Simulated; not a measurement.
# YCBr: the cost of one run

Method: DFT PBE+D3(BJ), scalar-relativistic, plane waves, PAW.

**1. The starting structure**

The structure is monoclinic, space group C2/m (No. 12). Conventional cell: a = 6.987 Å, b = 3.789 Å, c = 23.668 Å, α = 90.00°, β = 90.00°, γ = 90.00°. Br (site symmetry m) is surrounded by 3 Y at 2.88 to 3.05 Å. Around Y (site symmetry m) lie 5 C at 2.32 to 2.66 Å and 3 Br at 2.88 to 3.05 Å. C (site symmetry m) has 1 C at 1.33 Å as nearest neighbours.

Structure file:

```
Br Y C
1.0
     3.78878    0.00000    0.00000
    -1.89439    3.49355    0.00000
     0.00000    0.00000   23.66756
Br Y C
2 2 2
Direct
  0.95380 0.90759 0.35914
  0.51926 0.03851 0.64086
  0.60919 0.21838 0.43848
  0.86386 0.72772 0.56152
  0.31503 0.63006 0.48399
  0.15802 0.31604 0.51601
```

Free-standing sheet.

**2. Relaxing the sheet and its cell in the plane**

input.yaml

```yaml
crystal:
  lattice:
    - [3.78878102, 0.0, 0.0]
    - [-1.89439051, 3.4935527, 0.0]
    - [0.0, 0.0, 23.6675559427]
  atoms:
    - { symbol: Br, position: [0.95379506, 0.90759012, 0.3591414348] }
    - { symbol: "Y", position: [0.60918919, 0.21837838, 0.4384756709] }
    - { symbol: C, position: [0.3150325, 0.63006499, 0.4839933034] }
    - { symbol: C, position: [0.15801834, 0.31603669, 0.5160066966] }
    - { symbol: "Y", position: [0.86386165, 0.7277233, 0.5615243291] }
    - { symbol: Br, position: [0.51925578, 0.03851156, 0.6408585652] }
basis:
  ecutwfc: 420.0
  fft_grid_basis: typed
kpoints:
  mp_grid: { grid: [10, 9, 1] }
hamiltonian:
  xc: pbe
  dispersion: d3bj
  pseudopotentials: { kind: paw }
scf:
  occupations: { method: gaussian, width: 0.05 }
output:
  forces: true
  eigenvalues: true
  stress: true
efield:
  axis: 3
  dipole_correction: true
  ramp_width: 0.04
relax:
  adjacent_minimum: "off"
  f_tol: 0.02
  max_steps: 60
  cell: { fix: [c, alpha, beta], stress_tol: 0.05 }
```

On the command line:

```sh
> dft run input.yaml --threads 1 --pin off --max-ram 2211MiB --backend cpu --events-out ev --progress --plain --runs-dir out
```

**Question.** How long does this run take on 1 thread of Arm Neoverse V1, shared host, and how much memory does it need?

About 5.2 min, with a peak of 0.67 GiB.
